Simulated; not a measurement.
**Alloy of MgS and MgSe (6 of 32 S sites exchanged), 64 atoms**

Wanted: the relaxed alloy cell and its gap (PBEsol and HSE06).

All numbers are computed with an electronic-structure code (PAW, plane waves).

### Step 1. The system as built

64 atoms (26 S, 6 Se, 32 Mg); a = 10.466 Å, b = 10.466 Å, c = 10.466 Å, α = 90.00°, β = 90.00°, γ = 90.00°. All atoms were shaken off their sites by about 0.02 Å along each axis.

Steps to follow: (2) PBEsol cell relaxation at the single k point (¼, ¼, ¼), on 1 × NVIDIA GB300 Max-Q with 8 threads of Arm Neoverse-V2; (3) HSE06 single point at the single k point (¼, ¼, ¼), on 1 × NVIDIA GB300 Max-Q with 8 threads of Arm Neoverse-V2.

### Step 2. PBEsol relaxation of the cell and the positions

in.yaml reads:

```yaml
crystal:
  lattice:
    - [10.465712, 0.000000, 0.000000]
    - [0.000000, 10.465712, 0.000000]
    - [0.000000, 0.000000, 10.465712]
  atoms:
    - { symbol: S, position: [0.250535, 0.000143, 0.996837] }
    - { symbol: S, position: [0.254547, 0.497453, 0.502419] }
    - { symbol: S, position: [0.752880, 0.002003, 0.000118] }
    - { symbol: S, position: [0.750510, 0.000996, 0.499493] }
    - { symbol: S, position: [0.753602, 0.500692, 0.998520] }
    - { symbol: S, position: [0.752793, 0.501533, 0.498647] }
    - { symbol: S, position: [0.998180, 0.253606, 0.996826] }
    - { symbol: S, position: [0.999840, 0.246875, 0.497748] }
    - { symbol: S, position: [0.002828, 0.752377, 0.500217] }
    - { symbol: S, position: [0.502122, 0.249261, 0.996585] }
    - { symbol: S, position: [0.497896, 0.250079, 0.498626] }
    - { symbol: S, position: [0.497419, 0.751540, 0.999245] }
    - { symbol: S, position: [0.500675, 0.749163, 0.500664] }
    - { symbol: S, position: [0.998665, 0.999165, 0.250497] }
    - { symbol: S, position: [0.003311, 0.500302, 0.251403] }
    - { symbol: S, position: [0.001862, 0.500023, 0.746944] }
    - { symbol: S, position: [0.497151, 0.002651, 0.252006] }
    - { symbol: S, position: [0.499986, 0.998673, 0.746496] }
    - { symbol: S, position: [0.500798, 0.503601, 0.250371] }
    - { symbol: S, position: [0.498711, 0.501509, 0.747776] }
    - { symbol: S, position: [0.251469, 0.251308, 0.250860] }
    - { symbol: S, position: [0.251232, 0.251385, 0.750777] }
    - { symbol: S, position: [0.749648, 0.249991, 0.249820] }
    - { symbol: S, position: [0.750856, 0.246959, 0.751675] }
    - { symbol: S, position: [0.752348, 0.746387, 0.251438] }
    - { symbol: S, position: [0.752399, 0.751162, 0.747808] }
    - { symbol: Se, position: [0.255066, 0.999792, 0.500816] }
    - { symbol: Se, position: [0.248821, 0.499385, 0.996787] }
    - { symbol: Se, position: [0.998279, 0.752158, 0.000624] }
    - { symbol: Se, position: [0.998589, 0.003133, 0.751251] }
    - { symbol: Se, position: [0.249500, 0.750610, 0.252701] }
    - { symbol: Se, position: [0.252300, 0.750816, 0.754423] }
    - { symbol: Mg, position: [0.000631, 0.000359, 0.000744] }
    - { symbol: Mg, position: [0.002280, 0.996426, 0.500330] }
    - { symbol: Mg, position: [0.998780, 0.497451, 0.001290] }
    - { symbol: Mg, position: [0.000041, 0.498435, 0.499076] }
    - { symbol: Mg, position: [0.498235, 0.998260, 0.997962] }
    - { symbol: Mg, position: [0.497492, 0.002358, 0.503847] }
    - { symbol: Mg, position: [0.500289, 0.502232, 0.000400] }
    - { symbol: Mg, position: [0.501001, 0.498730, 0.500934] }
    - { symbol: Mg, position: [0.253031, 0.251015, 0.001147] }
    - { symbol: Mg, position: [0.250826, 0.248512, 0.499995] }
    - { symbol: Mg, position: [0.251746, 0.748989, 0.001736] }
    - { symbol: Mg, position: [0.248335, 0.750149, 0.500161] }
    - { symbol: Mg, position: [0.752710, 0.251912, 0.995660] }
    - { symbol: Mg, position: [0.746859, 0.254589, 0.499332] }
    - { symbol: Mg, position: [0.750265, 0.749821, 0.997950] }
    - { symbol: Mg, position: [0.752495, 0.750247, 0.498293] }
    - { symbol: Mg, position: [0.250652, 0.001977, 0.249001] }
    - { symbol: Mg, position: [0.251561, 0.997440, 0.748873] }
    - { symbol: Mg, position: [0.248630, 0.500947, 0.250620] }
    - { symbol: Mg, position: [0.252177, 0.503054, 0.749463] }
    - { symbol: Mg, position: [0.749873, 0.997357, 0.250747] }
    - { symbol: Mg, position: [0.749168, 0.998210, 0.748325] }
    - { symbol: Mg, position: [0.748193, 0.499412, 0.250636] }
    - { symbol: Mg, position: [0.750491, 0.501668, 0.749424] }
    - { symbol: Mg, position: [0.003597, 0.248163, 0.249309] }
    - { symbol: Mg, position: [0.999717, 0.251345, 0.751429] }
    - { symbol: Mg, position: [0.001306, 0.747721, 0.252613] }
    - { symbol: Mg, position: [0.996594, 0.753444, 0.747587] }
    - { symbol: Mg, position: [0.500732, 0.250726, 0.251532] }
    - { symbol: Mg, position: [0.499987, 0.251294, 0.750355] }
    - { symbol: Mg, position: [0.501545, 0.753527, 0.251638] }
    - { symbol: Mg, position: [0.500389, 0.750014, 0.753729] }
  symmetry: { detect: false }
kpoints:
  mp_grid: { grid: [1, 1, 1], shift: [0.25, 0.25, 0.25] }
hamiltonian:
  xc: pbesol
scf:
  occupations: { method: fermi_dirac, width: 0.01 }
relax:
  f_tol: 0.03
  max_steps: 80
  escape_saddle: false
  adjacent_minimum: "off"
  cell: { fix: [shape] }
output:
  forces: true
  eigenvalues: true
  populations: true
```

The run is started by

```console
> dft run in.yaml --threads 8 --pin off --max-ram 118750MiB --runs-dir r --events-out ev --progress --plain --backend cuda --devices 0,
```

Only the run's report was kept, not its log:

| item | value |
| --- | --- |
| plane waves | 22575 |
| k points | 1 |
| bands | 350 |
| electrons | 572 |
| SCF iterations of the last step | 6 |
| free energy (eV) | -116830.0526 |
| E at zero smearing (eV) | -116830.0526 |
| Fermi energy (eV) | 8.300 |
| largest force (eV/Å) | 0.018 on atom 27 |
| pressure (GPa) | -0.02 |

Wall time 5.6 s (1 × NVIDIA GB300 Max-Q with 8 threads of Arm Neoverse-V2, shared host); peak host memory 2 GiB.

The walk (solves on a freshly chosen basis count as rows, and their energies jump a little):

| accepted step | energy change (eV) | largest force component (eV/Å) | SCF cycles | pressure (GPa) |
| --- | --- | --- | --- | --- |
| 1 | 0.000 | 0.784 | 7 | 0.21 |
| 2 | -0.537 | 0.247 | 6 | 0.00 |
| 3 | -0.623 | 0.016 | 5 | -0.02 |
| 4 | -0.623 | 0.016 | 6 | -0.02 |

Largest shifts, less the median shift:

| atom | shift (Å) | dx | dy | dz |
| --- | --- | --- | --- | --- |
| Mg50 | 0.132 | 0.054 | 0.105 | 0.060 |
| Mg34 | 0.111 | -0.076 | 0.057 | -0.058 |
| Mg60 | 0.102 | -0.027 | -0.092 | -0.033 |
| Mg38 | 0.101 | 0.087 | -0.015 | -0.050 |
| Mg52 | 0.095 | -0.001 | -0.087 | -0.039 |
| Mg43 | 0.094 | 0.056 | 0.073 | -0.020 |
| Mg64 | 0.084 | 0.066 | -0.005 | -0.052 |
| Mg59 | 0.083 | -0.075 | 0.017 | 0.029 |

|  | before | after | change |
| --- | --- | --- | --- |
| a (Å) | 10.466 | 10.470 | +0.04 % |
| b (Å) | 10.466 | 10.470 | +0.04 % |
| c (Å) | 10.466 | 10.470 | +0.04 % |
| volume (Å³/atom) | 17.911 | 17.933 | +0.12 % |

Bonds in the relaxed cell, counted within a distance cut:

| pair | count | mean (Å) | spread (Å) | least | most |
| --- | --- | --- | --- | --- | --- |
| Mg–S | 156 | 2.606 | 0.028 | 2.539 | 2.663 |
| Mg–Se | 36 | 2.668 | 0.023 | 2.612 | 2.701 |

Top filled level 6.760 eV, lowest empty level 9.842 eV: 3.08 eV apart at the single k point (¼, ¼, ¼).

### Step 3. HSE06 single point

in.yaml reads:

```yaml
crystal:
  lattice:
    - [10.469992, 0.000000, 0.000000]
    - [0.000000, 10.469992, 0.000000]
    - [0.000000, 0.000000, 10.469992]
  atoms:
    - { symbol: S, position: [0.252333, 0.003045, 0.000606] }
    - { symbol: S, position: [0.250518, 0.498660, 0.499966] }
    - { symbol: S, position: [0.749052, 0.001232, 0.000818] }
    - { symbol: S, position: [0.749623, 0.000346, 0.499100] }
    - { symbol: S, position: [0.749806, 0.499443, 0.000048] }
    - { symbol: S, position: [0.750266, 0.500054, 0.499950] }
    - { symbol: S, position: [0.999509, 0.250352, 0.000722] }
    - { symbol: S, position: [0.999562, 0.251826, 0.499227] }
    - { symbol: S, position: [0.998059, 0.748541, 0.499083] }
    - { symbol: S, position: [0.501644, 0.249743, 0.000040] }
    - { symbol: S, position: [0.501492, 0.251093, 0.499972] }
    - { symbol: S, position: [0.503131, 0.751115, 0.999843] }
    - { symbol: S, position: [0.502941, 0.749453, 0.499797] }
    - { symbol: S, position: [0.998820, 0.001978, 0.249974] }
    - { symbol: S, position: [0.998794, 0.498535, 0.251734] }
    - { symbol: S, position: [0.998893, 0.498645, 0.748275] }
    - { symbol: S, position: [0.502191, 0.001110, 0.249016] }
    - { symbol: S, position: [0.502365, 0.001278, 0.750592] }
    - { symbol: S, position: [0.502053, 0.499388, 0.250667] }
    - { symbol: S, position: [0.502293, 0.499409, 0.749089] }
    - { symbol: S, position: [0.250487, 0.250390, 0.249893] }
    - { symbol: S, position: [0.251389, 0.251178, 0.749939] }
    - { symbol: S, position: [0.750351, 0.250487, 0.250036] }
    - { symbol: S, position: [0.749596, 0.251161, 0.749850] }
    - { symbol: S, position: [0.749694, 0.750249, 0.250737] }
    - { symbol: S, position: [0.748994, 0.749469, 0.749059] }
    - { symbol: Se, position: [0.251011, 0.001602, 0.499377] }
    - { symbol: Se, position: [0.250989, 0.498804, 0.999799] }
    - { symbol: Se, position: [0.999084, 0.750195, 0.000463] }
    - { symbol: Se, position: [0.999481, 0.001294, 0.749965] }
    - { symbol: Se, position: [0.251019, 0.750191, 0.250194] }
    - { symbol: Se, position: [0.251682, 0.749861, 0.749105] }
    - { symbol: Mg, position: [0.998087, 0.005631, 0.005401] }
    - { symbol: Mg, position: [0.994868, 0.001493, 0.494614] }
    - { symbol: Mg, position: [0.994938, 0.494919, 0.001378] }
    - { symbol: Mg, position: [0.997875, 0.499000, 0.498772] }
    - { symbol: Mg, position: [0.502984, 0.001647, 0.000996] }
    - { symbol: Mg, position: [0.505577, 0.000458, 0.498860] }
    - { symbol: Mg, position: [0.505778, 0.499318, 0.000183] }
    - { symbol: Mg, position: [0.502801, 0.500126, 0.499673] }
    - { symbol: Mg, position: [0.251917, 0.246697, 0.999962] }
    - { symbol: Mg, position: [0.250710, 0.254389, 0.499936] }
    - { symbol: Mg, position: [0.256888, 0.755534, 0.999642] }
    - { symbol: Mg, position: [0.251736, 0.745546, 0.499596] }
    - { symbol: Mg, position: [0.749385, 0.249424, 0.999837] }
    - { symbol: Mg, position: [0.750371, 0.251169, 0.499938] }
    - { symbol: Mg, position: [0.745913, 0.751417, 0.999855] }
    - { symbol: Mg, position: [0.749393, 0.749202, 0.499902] }
    - { symbol: Mg, position: [0.251859, 0.006691, 0.245672] }
    - { symbol: Mg, position: [0.256524, 0.007032, 0.754383] }
    - { symbol: Mg, position: [0.250590, 0.494047, 0.254193] }
    - { symbol: Mg, position: [0.251888, 0.494333, 0.745518] }
    - { symbol: Mg, position: [0.749407, 0.001772, 0.248984] }
    - { symbol: Mg, position: [0.745741, 0.001602, 0.750967] }
    - { symbol: Mg, position: [0.750129, 0.499011, 0.251023] }
    - { symbol: Mg, position: [0.749350, 0.499103, 0.749101] }
    - { symbol: Mg, position: [0.999107, 0.251279, 0.251131] }
    - { symbol: Mg, position: [0.999140, 0.255194, 0.748884] }
    - { symbol: Mg, position: [0.993900, 0.748889, 0.255187] }
    - { symbol: Mg, position: [0.993779, 0.744225, 0.744255] }
    - { symbol: Mg, position: [0.501811, 0.250369, 0.250272] }
    - { symbol: Mg, position: [0.501845, 0.251570, 0.749815] }
    - { symbol: Mg, position: [0.506560, 0.750158, 0.251092] }
    - { symbol: Mg, position: [0.506477, 0.749147, 0.748596] }
  symmetry: { detect: false }
kpoints:
  mp_grid: { grid: [1, 1, 1], shift: [0.25, 0.25, 0.25] }
hamiltonian:
  xc: hse06
scf:
  occupations: { method: fermi_dirac, width: 0.01 }
output:
  forces: true
  eigenvalues: true
  populations: true
  eigenstates: { kpoints: [[0.25, 0.25, 0.25]], e_range: [-6.0, 6.0], localisation: true }
```

The run is started by

```console
> dft run in.yaml --threads 8 --pin off --max-ram 118750MiB --runs-dir r --events-out ev --progress --plain --backend cuda --devices 0,
```

Only the run's report was kept, not its log:

| item | value |
| --- | --- |
| plane waves | 22575 |
| k points | 1 |
| bands | 350 |
| electrons | 572 |
| SCF iterations | 15 |
| outer exchange loops | 2 |
| free energy (eV) | -117957.7043 |
| E at zero smearing (eV) | -117957.7043 |
| Fermi energy (eV) | 8.265 |
| largest force (eV/Å) | 0.022 on atom 16 |

It took 27 s on 1 × NVIDIA GB300 Max-Q with 8 threads of Arm Neoverse-V2, shared host; peak host memory 3.7 GiB.

Top filled level 6.190 eV, lowest empty level 10.343 eV: 4.15 eV apart at the single k point (¼, ¼, ¼).

Frontier states and how far they spread:

| level (eV) | spin | filling | atoms sharing it | main element | its share | largest atom |
| --- | --- | --- | --- | --- | --- | --- |
| -0.45 | both | 2.00 | 33.4 | S | 0.67 | – |
| -0.39 | both | 2.00 | 30.2 | S | 0.60 | – |
| -0.29 | both | 2.00 | 23.6 | S | 0.44 | – |
| -0.05 | both | 2.00 | 23.9 | S | 0.48 | – |
| 0.00 | both | 2.00 | 18.7 | Se | 0.48 | Se32 (0.11) |
| 4.15 | both | 0.00 | 34.2 | Mg | 0.66 | – |
| 4.17 | both | 0.00 | 56.5 | Mg | 0.66 | – |
| 4.18 | both | 0.00 | 34.3 | Mg | 0.66 | – |

Forces by HSE06 reach 0.02 eV/Å at most on these atoms (on S16).

### Step 4. Results

| level | time | top filled to lowest empty (eV) |
| --- | --- | --- |
| PBEsol, relaxation | 5.6 s (GPU) | 3.08 |
| HSE06 | 27 s (GPU) | 4.15 |

```
     quantity                                                                         value
   relaxation                                              4 recorded steps, 0.62 eV gained
largest shift                                                                 0.13 Å (Mg50)
 relaxed cell  a = 10.470 Å, b = 10.470 Å, c = 10.470 Å, α = 90.00°, β = 90.00°, γ = 90.00°
   mean bonds                                                     Mg–S 2.606, Mg–Se 2.668 Å
```

The relaxation lowers the energy by 0.62 eV; the largest shift is 0.13 Å (Mg50), while the volume changes by +0.1 %. The mean lengths of the listed bonds run from Mg–S 2.61 Å to Mg–Se 2.67 Å. At the same k points, PBEsol gives a spacing 1.07 eV smaller than the 4.15 eV of HSE06. Spin–orbit coupling is left out, which matters for the band edges of the heavier elements here. With one k point the spacing samples only the states that fold onto it, so it can exceed the gap over the zone.
